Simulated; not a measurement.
# NbCuS2 (NaFeO2 type): one cell, many starting occupations, part 4 of 4

Aim: start the open shells of NbCuS2 (NaFeO2 type) from different occupation matrices at one fixed cell, and see in which states the SCF ends. Cell and atoms stay fixed. This structure was made by substitution into a known type, so it needn't be the compound's stable form.

DFT PBE+U (U_eff = 8 eV on Nb d), plane waves, PAW. Earlier steps stand in the parts before.

## 5. Random orbitals: fully mixed, first filling

input.yaml reads:

```yaml
crystal:
  lattice:
    - [1.83799371, 1.06116616, 6.67261853]
    - [-1.83799371, 1.06116616, 6.67261853]
    - [0.0, -2.12233232, 6.67261853]
  atoms:
    - { symbol: Cu, position: [0.5, 0.5, 0.5] }
    - { symbol: Nb, position: [0.0, 0.0, 0.0], spin: 2.0 }
    - { symbol: S, position: [0.2667, 0.2667, 0.2667] }
    - { symbol: S, position: [0.7333, 0.7333, 0.7333] }
basis:
  ecutwfc: 420
  ecutrho_ratio: 4
kpoints:
  mp_grid: { grid: [6, 6, 6] }
hamiltonian:
  xc: pbe
  hubbard:
    sites:
      - { site: 1, l: d, u_eff: 8.0, starting_ns: [{ spin: up, occupation_matrix: s1up }, { spin: down, occupation_matrix: s1down }] }
    occupation_matrices:
      s1up:
        matrix:
          - [0.25171, 0.14796, 0.20244, 0.30996, -0.08651]
          - [0.14796, 0.79076, -0.13081, -0.02717, -0.3137]
          - [0.20244, -0.13081, 0.29688, 0.35737, 0.02382]
          - [0.30996, -0.02717, 0.35737, 0.50957, -0.0297]
          - [-0.08651, -0.3137, 0.02382, -0.0297, 0.15108]
      s1down:
        matrix:
          - [0.02, 0.0, 0.0, 0.0, 0.0]
          - [0.0, 0.02, 0.0, 0.0, 0.0]
          - [0.0, 0.0, 0.02, 0.0, 0.0]
          - [0.0, 0.0, 0.0, 0.02, 0.0]
          - [0.0, 0.0, 0.0, 0.0, 0.02]
    ns_hold: { iters: 12 }
scf:
  occupations: { method: gaussian, width: 0.05 }
  lower_state_search: "off"
  max_iter: 150
output:
  forces: true
  stress: true
  eigenvalues: true
  populations: true
  hubbard: { sites: [{ site: 1, l: d }] }
  write_density: true
  write_potential: true
  elf: true
  volumetric_format: npy
magnetization:
  spin_polarized: true
```

The typed matrices are held for 12 cycles.

On the command line:

```
$ dft run input.yaml --threads 2 --pin off --max-ram 3072MiB --backend cpu --events-out ev --progress --plain --runs-dir out
```

The program printed:

```text
Warning: crystal.symmetry: narrowed to the stabiliser of the occupation matrices — unitary ops 12 → 2; lowered by the specified shell (site 1, l: d); largest admitted image defect 4.4e-16, smallest excluded 3.0e-1 — at a splitting's scale: the group the occupation matrices' own texture admits
Warning: RAYON_NUM_THREADS=2 ignored (pool sized by the plan → 2); use --threads N
basis.fft_grid_basis auto: the FFT boxes are laid along the combinations [[1, -1, 0], [0, 1, 0], [0, -1, 1]] of the cell's own vectors, 3.676, 7.002 and 3.676 Å long. The dense box has 25×48×25 points. Along the cell's own vectors, as sized, it would have 48×48×48, 3.69 times as many. Of the 12 symmetry operations that the crystal satisfies within crystal.symmetry.tolerance (time reversal apart; of a slab, those that keep its plane) the dense box along the cell's own vectors carries 12, and the one as laid loses 8 of those. basis.fft_grid_basis: typed keeps the cell's own vectors: state it where this run's energies or levels are differenced outside the engine with another run's, or held beside a run that keeps those vectors. Those combinations have planes normal to reciprocal vector 3, as the cell's own vectors have. Each planar average written beside output.write_density, output.write_potential has a row for each plane of the box: 25. The volumetric files lie along those combinations, not along the cell's own vectors: a cube or XSF file states them, and fields.json those of NumPy files.
Cu: projections on atomic orbitals take those of the free atom [Ne] 3s2 3p6 3d10 4s1, of charge +0.00 (hamiltonian.pseudopotentials.projection_atoms); the dataset's partial waves leave at most 2.0e-6 of an orbital's norm unspanned inside its sphere
Nb: projections on atomic orbitals take those of the free atom [Ar 3d10] 4s2 4p6 4d4 5s1, of charge +0.00 (hamiltonian.pseudopotentials.projection_atoms); the dataset's partial waves leave at most 4.9e-6 of an orbital's norm unspanned inside its sphere
S: projections on atomic orbitals take those of the free atom [Ne] 3s2 3p4, of charge +0.00 (hamiltonian.pseudopotentials.projection_atoms); the dataset's partial waves leave at most 1.6e-7 of an orbital's norm unspanned inside its sphere
Engine: dft, aarch64-unknown-linux-gnu
Pseudopotentials: kind: paw
Pseudopotential: Cu, paw, valence charge 19, recommended cutoff 420 eV (normal), Cu.paw
Pseudopotential: Nb, paw, valence charge 13, recommended cutoff 420 eV (normal), Nb.paw
Pseudopotential: S, paw, valence charge 6, recommended cutoff 420 eV (normal), S.paw
Functional definition: PBE
  parameter kappa = 0.804
  parameter beta = 0.06672455060314922
  exchange = pbe_x(kappa = kappa, mu = beta*pi^2/3)
  correlation = pbe_c(beta = beta)
Crystal: 4 atoms, lattice volume = 78.086 Å³
Basis set: ecut = 420 eV, 1529 PW (Γ), FFT grids on a1−a2, a2, −a2+a3, exchange–correlation on 50×96×50 points (8 copies of the dense FFT grid, shifted against one another)
Bands: 28, of which v1, the nominal top of the filled ones, is band 22 counted from 1 (21 counted from 0)
Symmetry: 2 space group operations
k-points: 112 of 216
Non-local potential: Cu, projectors of the file, l = 0: 3, l = 1: 2, l = 2: 3, l = 3: 1
Non-local potential: Nb, projectors of the file, l = 0: 3, l = 1: 2, l = 2: 2, l = 3: 1
Non-local potential: S, projectors of the file, l = 0: 2, l = 1: 2, l = 2: 2
PAW form: soft (Blöchl's): semilocal exchange-correlation on the pseudo side does not see the compensation charge
PAW one-centre angular grid: Cu, 590 points (default); XC on 64 Gauss nodes
PAW one-centre angular grid: Nb, 590 points (default); XC on 64 Gauss nodes
PAW one-centre angular grid: S, 110 points (default); XC on 64 Gauss nodes
Initial density: superposition of atomic densities (chi_scale 0.1, normalization cell, long waves kept (reshape's long-wave potential 0.11 eV rms))
Starting moments: Σ|m| = 2 μB on 1 of 4 sites
Initial wavefunctions: pseudopotential atomic-orbital guess
Functional: x = pbe(κ = 0.804, μ = 0.2195149727645171), c = pbe(β = 0.06672455060314922)
SCF iter   1: F=—  HF=-12974.482488 eV  |F-HF|=—  |Δ(HF+E_count)|=         —  Δρ=5.24e-2 (↑5.24e-2 ↓4.27e-2)  dr2=6.80e0  dr2_m=5.08e-1  M=1.991 μB ∫|m|=2.016 μB  β_m=0.30  ethr=3.10e-3  ⟨swp⟩=5.9  Hψ=26679  notcnv=0
preconditioner: auto → Kerker (q_TF=auto, 2.480 Å⁻¹)  [metal: Δε(μ)=0.036 eV  Ē_g=7.781 eV  σ=0.050 eV  W_gap=0.37  n_scr=22 (ndim 8)  ℏωp=22.2 eV  f_vac=0.000  D(μ)=0.35/eV (n_scr^D=0)]
spin=Collinear: Kerker preconditioning applied to the charge; magnetization (m = ρ↑ − ρ↓) channel mixes plain (no charge-response kernel on spin).
SCF iter   2: F=—  HF=-12973.839523 eV  |F-HF|=—  |Δ(HF+E_count)|=   6.43e-1  Δρ=3.45e-2 (↑3.45e-2 ↓2.70e-2)  dr2=2.37e0  dr2_m=2.65e-1  M=1.991 μB ∫|m|=2.025 μB  β_m=0.30  ethr=3.10e-3  ⟨swp⟩=2.0  Hψ=10340  notcnv=0  defer=300
preconditioner: auto → Resta (q_TF=auto, 2.480 Å⁻¹)  ε∞=8.8  [insulator: Δε(μ)=0.135 eV  Ē_g=7.975 eV  σ=0.050 eV  W_gap=0.82  n_scr=22 (ndim 8)  ℏωp=22.2 eV  f_vac=0.000  D(μ)=0.20/eV (n_scr^D=0)  ε∞_Penn≈8.8]
spin=Collinear: Resta preconditioning applied to the charge; magnetization (m = ρ↑ − ρ↓) channel mixes plain (no charge-response kernel on spin).
SCF iter   3: F=—  HF=-12973.451999 eV  |F-HF|=—  |Δ(HF+E_count)|=   3.88e-1  Δρ=2.19e-2 (↑2.19e-2 ↓1.89e-2)  dr2=1.13e0  dr2_m=1.32e-1  M=1.991 μB ∫|m|=2.050 μB  β_m=0.30  ethr=3.10e-3  ⟨swp⟩=2.1  Hψ=10777  notcnv=0  defer=304
SCF iter   4: F=—  HF=-12973.297895 eV  |F-HF|=—  |Δ(HF+E_count)|=   1.54e-1  Δρ=1.14e-2 (↑1.01e-2 ↓1.14e-2)  dr2=8.92e-2  dr2_m=6.54e-2  M=1.991 μB ∫|m|=2.082 μB  β_m=0.30  ethr=2.57e-3  ⟨swp⟩=2.0  Hψ=9816  notcnv=0  defer=304
SCF iter   5: F=—  HF=-12973.334362 eV  |F-HF|=—  |Δ(HF+E_count)|=   3.65e-2  Δρ=8.70e-3 (↑8.70e-3 ↓8.43e-3)  dr2=4.36e-2  dr2_m=3.73e-2  M=1.988 μB ∫|m|=2.084 μB  β_m=0.30  ethr=2.03e-4  ⟨swp⟩=2.7  Hψ=12150  notcnv=0  defer=295
SCF iter   6: F=—  HF=-12973.346799 eV  |F-HF|=—  |Δ(HF+E_count)|=   1.24e-2  Δρ=5.59e-3 (↑5.59e-3 ↓5.58e-3)  dr2=9.50e-3  dr2_m=1.97e-2  M=1.989 μB ∫|m|=2.093 μB  β_m=1.00  ethr=9.91e-5  ⟨swp⟩=2.0  Hψ=8219  notcnv=0  defer=295
SCF iter   7: F=—  HF=-12973.367947 eV  |F-HF|=—  |Δ(HF+E_count)|=   2.11e-2  Δρ=1.02e-3 (↑1.02e-3 ↓8.12e-4)  dr2=7.92e-4  dr2_m=3.31e-4  M=1.991 μB ∫|m|=2.115 μB  β_m=1.00  ethr=2.16e-5  ⟨swp⟩=2.1  Hψ=11076  notcnv=0  defer=295
SCF iter   8: F=—  HF=-12973.368272 eV  |F-HF|=—  |Δ(HF+E_count)|=   3.25e-4  Δρ=2.87e-4 (↑2.87e-4 ↓2.76e-4)  dr2=1.74e-4  dr2_m=7.85e-6  M=1.991 μB ∫|m|=2.119 μB  β_m=1.00  ethr=1.80e-6  ⟨swp⟩=2.0  Hψ=10602  notcnv=0  defer=294
SCF iter   9: F=—  HF=-12973.368575 eV  |F-HF|=—  |Δ(HF+E_count)|=   3.03e-4  Δρ=1.55e-4 (↑1.55e-4 ↓1.10e-4)  dr2=3.53e-5  dr2_m=8.09e-7  M=1.991 μB ∫|m|=2.121 μB  β_m=0.30  ethr=3.94e-7  ⟨swp⟩=2.0  Hψ=10908  notcnv=0  defer=294
Mixer restart at iter 9: flushing history
spin-set hold released at iteration 9 (site moments contracting): the magnetisation degrees of freedom join the quasi-Newton model from the next iteration; the mixer history was flushed
[... 36 lines left out ...]
SCF iter  45: F=—  HF=-12976.114680 eV  |F-HF|=—  |Δ(HF+E_count)|=   1.78e-3  Δρ=2.39e-4 (↑2.39e-4 ↓3.00e-5)  dr2=2.52e-5  dr2_m=9.78e-6  M=2.000 μB ∫|m|=2.218 μB  β_m=0.55  ethr=2.29e-9  ⟨swp⟩=3.9  Hψ=15743  notcnv=0  defer=346
SCF iter  46: F=—  HF=-12976.109356 eV  |F-HF|=—  |Δ(HF+E_count)|=   5.32e-3  Δρ=1.49e-4 (↑1.49e-4 ↓9.42e-6)  dr2=8.69e-6  dr2_m=3.84e-6  M=2.000 μB ∫|m|=2.219 μB  β_m=0.43  ethr=2.29e-9  ⟨swp⟩=5.0  Hψ=21656  notcnv=0  defer=346
SCF iter  47: F=—  HF=-12976.111254 eV  |F-HF|=—  |Δ(HF+E_count)|=   1.90e-3  Δρ=1.92e-4 (↑1.92e-4 ↓5.50e-5)  dr2=1.89e-5  dr2_m=5.89e-6  M=2.000 μB ∫|m|=2.220 μB  ethr=2.29e-9  ⟨swp⟩=7.5  Hψ=34950  notcnv=0
Mixer restart at iter 47: flushing history
iteration 47: the SCF's residuals had fallen too slowly under its mixing. It goes on by minimising its free energy, and can end on another state than longer mixing would; under `scf.algorithm: density_mixing` no SCF does so, but by `scf.convergence.dm_fallback`
SCF iter  48: F=—  HF=-12976.121169 eV  |F-HF|=—  |Δ(HF+E_count)|=   9.91e-3  Δρ=6.87e-4 (↑6.39e-4 ↓6.87e-4)  dr2=6.54e-4  dr2_m=1.41e-4  M=2.000 μB ∫|m|=2.219 μB  ethr=2.29e-9  ⟨swp⟩=5.3  Hψ=45757  notcnv=0
SCF iter  49: F=—  HF=-12976.151028 eV  |F-HF|=—  |Δ(HF+E_count)|=   2.99e-2  Δρ=8.04e-4 (↑7.06e-4 ↓8.04e-4)  dr2=1.15e-3  dr2_m=1.02e-4  M=2.000 μB ∫|m|=2.218 μB  ethr=2.29e-9  ⟨swp⟩=6.5  Hψ=36908  notcnv=0
SCF iter  50: F=—  HF=-12976.151945 eV  |F-HF|=—  |Δ(HF+E_count)|=   9.17e-4  Δρ=1.46e-4 (↑1.46e-4 ↓1.27e-4)  dr2=3.67e-5  dr2_m=4.49e-6  M=2.000 μB ∫|m|=2.218 μB  ethr=2.29e-9  ⟨swp⟩=5.6  Hψ=32160  notcnv=0
SCF iter  51: F=—  HF=-12976.151942 eV  |F-HF|=—  |Δ(HF+E_count)|=   2.45e-6  Δρ=2.65e-5 (↑2.65e-5 ↓1.90e-5)  dr2=1.12e-6  dr2_m=8.35e-8  M=2.000 μB ∫|m|=2.217 μB  ethr=2.29e-9  ⟨swp⟩=3.1  Hψ=25235  notcnv=0
SCF iter  52: F=-12976.151942 eV  HF=-12976.151942 eV  |F-HF|=1.47e-8  |Δ(HF+E_count)|=   1.28e-7  Δρ=3.88e-6 (↑3.88e-6 ↓3.70e-6)  dr2=2.34e-8  dr2_m=2.54e-9  M=2.000 μB ∫|m|=2.217 μB  ethr=2.27e-10  ⟨swp⟩=7.5  Hψ=41317  notcnv=0
SCF iter  53: F=-12976.151942 eV  HF=-12976.151942 eV  |F-HF|=1.47e-8  |Δ(HF+E_count)|=  1.82e-12  Δρ=3.88e-6 (↑3.88e-6 ↓3.70e-6)  dr2=2.34e-8  dr2_m=2.54e-9  M=2.000 μB ∫|m|=2.217 μB  ethr=5.32e-11  ⟨swp⟩=5.8  Hψ=39886  notcnv=0
WARN: hamiltonian.hubbard: on 1 of 2 specified blocks the occupation matrix of this SCF's result fails the test of the specified filling. At site 1 ↑ (sites count from 0 in the list of atoms of the cell that this SCF solves) the least filled combination of the orbitals specified full has occupation 0.411, and the fullest combination of the orbitals specified empty has occupation 0.935; the filling counts as kept where the first is at least 0.75 and exceeds the second by more than 0.25. The state of this SCF's result may not hold the specified filling, though these bounds can also misjudge a state that does. This warning does not say which state is lower in energy, or whether the specified filling is a self-consistent state at all; see hamiltonian.hubbard.sites[].starting_ns, Limitations, and scf.initial_density.shell_occupations in the input reference
SCF 1 converged in 53 iterations: F = -12976.151942 eV  dr2 = 2.34e-8
SCF converged after 53 iterations
Stability not told: the SCF's own minimisation came to no verdict on its close; the lowest value that the minimisation read is 3.6e-2 (residual 8.4e-4): no lower mode is shown, and none is ruled out
Magnetization: 2.0000 μB (23.0000 up, 21.0000 down)
Absolute magnetization: 2.2240 μB (∫|ρ↑−ρ↓|, with the PAW one-centre terms)
Spin contamination: 0.0287 ħ² per cell (⟨S²⟩ above its minimum at these occupations)
Per-site moments (μB) at R_I (Å): [(0.013948593566281501, 1.203631727010887), (1.3589873250869946, 1.0340073826874052), (-0.03543848592780025, 1.0340073826874052), (-0.03543848592780013, 1.0340073826874054)]
Free energy (F): -12976.151942 eV
Harris-Foulkes:  -12976.151942 eV  (|F-HF|=1.47e-8)
Internal energy: -12976.151942 eV  (E = F + TS)
E sigma→0 (E₀):  -12976.151942 eV
Fermi energy:    9.860345 eV
--- Per-component energies (eV) ---
  E_band       = -618.021769
  E_kinetic    = 912.614858
  E_local      = -6715.559398  (includes V_loc(G=0)·N_el)
  E_nonlocal   = 591.103680
  E_hartree    = 2853.460365
  E_xc         = -456.454145
  E_vxc        = -499.307385  (∫ρ·V_xc dr)
  E_hubbard    = 4.865020  (on-site DFT+U / exact-exchange correction)
  E_vhub       = -4.812958  (the Hubbard potential's part of the band-sum identity)
  E_paw        = -5958.649895  (= ΣΔE_a)
  E_vpaw       = -608.988819  (= ΣTr[D̂ρ^β])
  E_aug_tail   = 0.000290  (compensation charges beyond the density's cutoff)
  E_ewald      = -4207.532718
  E_smearing   = -0.000000  (= −TS)
  E_closure    = 0.000000  (closes the sum)
  Σ components = -12976.151942   (vs F -12976.151942, Δ=0.00e0)
--- Specified on-site occupations, and those of the state reported ---
  electrons in the specified blocks: 2.1000 specified, 3.6358 found
  site 1 (l=d) ↑: largest change of an orbital's occupation 0.9322; electrons 2.0000 specified, 2.8299 found; spectral distance 0.5253
  site 1 (l=d) ↓: largest change of an orbital's occupation 0.2754; electrons 0.1000 specified, 0.8059 found; spectral distance 0.3997
--- Forces (eV/Å), atoms counted from 1 ---
  atom   1  Cu     0.00000000     0.00000000     0.00000000
  atom   2  Nb     0.00000000     0.00000000     0.00000000
  atom   3  S      0.00011986     0.00010493    -2.75760153
  atom   4  S     -0.00011986    -0.00010493     2.75760153
  max |Σ_I F_I| component: 0.00e0 eV/Å
--- Stress (GPa, compression-positive) ---
       10.309403      -0.001400      -0.000501
       -0.001401      10.311933      -0.000462
       -0.000518      -0.000475       2.929777
  P = ⅓ Tr σ = 7.8504 GPa (78.504 kbar)
--- Band table (eV; the first three rows and the last of 224) ---
  k-point 0 ↑: bands = ["-101.1266", "-58.5650", "-58.5634", "-58.5634", "-46.4386", "-22.7807", "-22.4629", "-22.4625", "-4.2228", "-2.7392", "4.0664", "4.1063", "4.1065", "6.3828", "6.3836", "7.7585", "8.3290", "8.4675", "8.4675", "8.5030", "8.5030", "8.5755", "8.5755", "10.4478", "12.6988", "13.8496", "13.8502", "13.9550"]
  k-point 1 ↑: bands = ["-101.1269", "-58.5650", "-58.5635", "-58.5634", "-46.4395", "-22.7739", "-22.5005", "-22.4719", "-3.9401", "-2.7367", "3.4464", "4.4380", "4.4670", "5.9043", "6.0465", "7.5597", "7.9167", "8.3048", "8.4141", "8.5476", "8.5645", "8.9519", "9.0538", "10.7999", "12.5850", "13.4037", "13.4812", "15.2085"]
  k-point 2 ↑: bands = ["-101.1276", "-58.5651", "-58.5637", "-58.5635", "-46.4387", "-22.7597", "-22.5774", "-22.4894", "-3.2916", "-2.7238", "2.4226", "4.9162", "5.0318", "5.4610", "6.0754", "6.8950", "7.7056", "8.0071", "8.3823", "8.6710", "8.6866", "9.0477", "9.0493", "11.0990", "12.8882", "13.2702", "14.4795", "14.9545"]
  k-point 111 ↓: bands = ["-101.1311", "-58.5759", "-58.5615", "-58.5615", "-45.3593", "-21.8873", "-21.0594", "-21.0581", "-4.0481", "-2.9315", "5.4372", "5.7126", "6.3635", "6.3635", "7.8560", "7.8560", "8.4158", "8.5458", "8.5458", "9.1658", "9.1658", "12.5199", "13.3081", "13.3667", "13.3668", "14.8321", "14.8321", "14.8516"]
Occupation matrices written to <dir>
--- Löwdin populations: 4 sites ---
  site symbol       q [e]    m [muB]
     0     Cu     18.4658     0.0374
     1     Nb     12.1915     2.0669
     2      S      6.5754    -0.0690
     3      S      6.5754    -0.0690
  spilling = 0.004361 (of n_electrons = 44.000000)
--- Occupation matrices: 1 shell (run DFT+U table (all-electron-ortho-atomic); ε = 2.00e-2, under-converged) ---
  Nb1 d_4D: site group D3d (-3m)
  Nb1 d_4D up     Tr n = 2.8299  λ = 0.095 0.387 0.388 0.980 0.980  [z2 1.00 (T2g 1.00) A1g(1.00) | 2× yz 0.30 (Eg 1.00) Eg(1.00) | 2× x2-y2 0.30 (T2g 1.00) Eg(1.00)]
  Nb1 d_4D dn     Tr n = 0.8059  λ = 0.070 0.070 0.074 0.295 0.295  [3× z2 0.33 (T2g 1.00) Eg(0.67) | 2× xz 0.31 (Eg 1.00) Eg(1.00)]
  specified occupation → Nb1 d_4D up: matrix, ‖Δ‖_F = 1.2945, Tr Δ = -0.8299, displaced = 1.3420, d_λ = 0.5253; orbital distance = 1.4991
  specified occupation → Nb1 d_4D dn: matrix, ‖Δ‖_F = 0.3997, Tr Δ = -0.7059, displaced = 0.3529, d_λ = 0.3997; orbital distance = 0.0000
  Tr n, λ and their labels are of the run-group-symmetrised matrices; stabiliser: 12 of 24 elements of G0×{1,Θ} (closed), max defect 2.1e-3 at τ = 6.2e-3
```

It took 6.3 min on 2 threads of Arm Neoverse N1, shared host; peak memory 1.3 GiB.

Result: a gap on the mesh of 1.18 eV, pressure 7.9 GPa, moments in spheres Nb 1.36 μB, largest force component 2.76 eV/Å, 2 symmetry operations imposed. The program reports that the typed filling wasn't kept.

The shells' filling, with natural orbitals sorted by occupation:

| shell | channel | electrons | over 0.8 | 0.2 to 0.8 | under 0.2 |
| --- | --- | --- | --- | --- | --- |
| Nb 4d (atom 2) | up | 2.83 | 2 | 2 | 1 |
| Nb 4d (atom 2) | down | 0.81 | 0 | 2 | 3 |

The maps below are laid out on this run's own conventional cell (a, b, c = 3.676, 3.676, 20.018 Å).

Density in a lattice plane of the grid's cell (edges 3.68 and 20.02 Å, at 0.000 of the third edge), which holds Cu and Nb and S.

Ten even steps from '0' (0.02 e/Å³) to '9' (64.56 e/Å³):
```
000000
000000
000000
000000
000000
000000
000000
000000
000000
900000
000000
000000
000000
000000
000000
000000
000000
000000
000000
000000
```
Columns run along the first of these edges and rows up along the second, over one cell in 6 and 20 even steps from the bottom left corner. Atoms in the plane (fractional): Cu at (0.00, 0.50), Nb at (0.00, 0.00), S at (0.00, 0.27), S at (0.00, 0.73).

ELF in the same plane.

Values, 12 rows by 6 columns:
```
0.02 0.17 0.62 0.72 0.62 0.17
0.08 0.07 0.09 0.11 0.09 0.07
0.26 0.83 0.62 0.08 0.62 0.83
0.43 0.26 0.11 0.20 0.11 0.25
0.04 0.12 0.62 0.81 0.62 0.11
0.91 0.26 0.09 0.06 0.09 0.26
0.04 0.11 0.62 0.81 0.62 0.12
0.43 0.25 0.11 0.20 0.11 0.26
0.26 0.83 0.62 0.08 0.62 0.83
0.08 0.07 0.09 0.11 0.09 0.07
0.02 0.17 0.62 0.72 0.62 0.17
0.05 0.75 0.10 0.13 0.10 0.75
```
Columns run along the first of these edges and rows up along the second, over one cell in 6 and 12 even steps from the bottom left corner. Atoms in the plane (fractional): Cu at (0.00, 0.50), Nb at (0.00, 0.00), S at (0.00, 0.27), S at (0.00, 0.73).

Both are smooth fields of the valence electrons: close to the nuclei they are not physical.

Spin density (up less down) in a lattice plane of the grid's cell (edges 3.68 and 20.02 Å, at 0.000 of the third edge), which holds Cu and Nb and S.

Values in e/Å³, 12 rows by 6 columns:
```
 0.00  0.01  0.00 -0.01  0.00  0.01
 0.00  0.00  0.00  0.00  0.00  0.00
 0.01 -0.01  0.00  0.01  0.00 -0.01
 0.00  0.02  0.08  0.14  0.08  0.02
 0.00  0.00  0.00  0.00  0.00  0.00
-0.02  0.00  0.00  0.00  0.00  0.00
 0.00  0.00  0.00  0.00  0.00  0.00
 0.00  0.02  0.08  0.14  0.08  0.02
 0.01 -0.01  0.00  0.01  0.00 -0.01
 0.00  0.00  0.00  0.00  0.00  0.00
 0.00  0.01  0.00 -0.01  0.00  0.01
 0.38  0.39  0.08  0.02  0.08  0.39
```
Columns run along the first of these edges and rows up along the second, over one cell in 6 and 12 even steps from the bottom left corner. Atoms in the plane (fractional): Cu at (0.00, 0.50), Nb at (0.00, 0.00), S at (0.00, 0.27), S at (0.00, 0.73).

Maxima of ELF outside the ion cores: 0.89 in the shell around S, 0.8 Å from S; 0.89 beside S, off the lines to its neighbours, 0.9 Å from S.

## 6. All runs side by side

What follows sums up all 4 parts.

Energies count from the lowest free state and have the smearing extrapolated to zero.

| start | energy (meV/atom) | gap (eV) | pressure (GPa) | largest moment (μB) | SCF cycles | time |
| --- | --- | --- | --- | --- | --- | --- |
| natural orbitals of the symmetric run, filled by rank | 0.0 | 1.18 | 7.9 | 1.36 | 24 | 28 s |
| random orbitals: fully mixed, first filling | 0.0 | 1.18 | 7.9 | 1.36 | 53 | 6.3 min |
| random orbitals: single harmonics, first filling | 11.2 | 1.39 | 8.1 | 1.35 | 53 | 4.2 min |
| from atoms, symmetry kept, no search | 181.8 | metal | 7.0 | 1.67 | 20 | 19 s |

The 4 free runs end at 3 energies more than 1 meV/atom apart (states closer than that can still differ), spread over 182 meV/atom; the lowest came from «natural orbitals of the symmetric run, filled by rank» and 1 more start. Their gaps on the mesh range from zero to 1.39 eV, so the gap depends on the state reached. The plain start from atoms with symmetry kept ends 182 meV/atom above the lowest. So large a U on a 4d or 5d shell is far over usual values; moments found here can be its artefacts. Forces are 2.8 eV/Å or more in the runs compared: the fixed geometry is far from relaxed. The lowest state found need not be the ground state, and the geometry wasn't relaxed for any of them.
